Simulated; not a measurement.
MoSe:

```
CELL_PARAMETERS angstrom
3.47067 0.00000 0.00000
-1.73533 3.00569 0.00000
0.00000 0.00000 4.37280
ATOMIC_POSITIONS crystal
Mo 0.66667 0.33333 0.02544
Se 0.33333 0.66667 0.11843
```

The cell was built by a generator and needn't be a form met in nature.

```yaml
Program: an electronic-structure code
Task: single point
Functional: PBE
Potentials_or_basis: all-electron LAPW, scalar-relativistic
Cutoff: 461 eV (chosen from the basis error)
Basis_error_allowed: 0.001 eV/atom
k_mesh: 9 × 9 × 6
Occupations: fermi-dirac, width 0.05 eV
Spin: no spin polarisation
```

On this cell: pressure 69.6 GPa; largest force 6.159 eV/Å; band gap on the k mesh none (metal or under the smearing width).

The same run follows on a disturbed copy (atoms moved at random, drawn with an rms of 0.05 Å):

```xyz
2
Lattice="3.4707 0.0000 0.0000 -1.7353 3.0057 0.0000 0.0000 0.0000 4.3728" Properties=species:S:1:pos:R:3 pbc="T T T"
Mo    1.7185    1.0144    0.0869
Se    0.0407    2.0633    0.5178
```

Q: What changes?

A: The energy (extrapolated to zero smearing) moves by -25.2 meV/atom; pressure 68.7 GPa; largest force 7.534 eV/Å; band gap on the k mesh none (metal or under the smearing width).

Forces on the atoms (eV/Å):
```
Mo   2.268  2.153 -6.855
Se  -2.268 -2.153  6.855
```

Stress tensor (GPa, compression positive):
```
 89.20 -14.09  -3.41
-14.09 113.11  -3.23
 -3.41  -3.23   3.67
```

Caveats: the pressure on the cell as given is tens of GPa (some runs); this functional lacks dispersion, which binds the layers, so the pressure and a relaxed spacing across them are unreliable (some runs); forces of over 1 eV/Å show positions far from the minimum, so gaps and moduli don't describe the material at rest (some runs); the cell as given lies far from equilibrium (some runs).

Of two timed runs behind this (PBE single point; inputs of 2 atoms), the shorter took 2.6 min of wall time and the longer 9.1 min, on one thread of Intel Xeon at 2.5 GHz (Skylake/Cascade Lake). Launch command: `dft run input.yaml --threads 1 --pin off --max-ram 3072MiB --backend cpu --events-out ev --progress --plain --runs-dir out`. The hosts were shared with other jobs. The program was a development build.
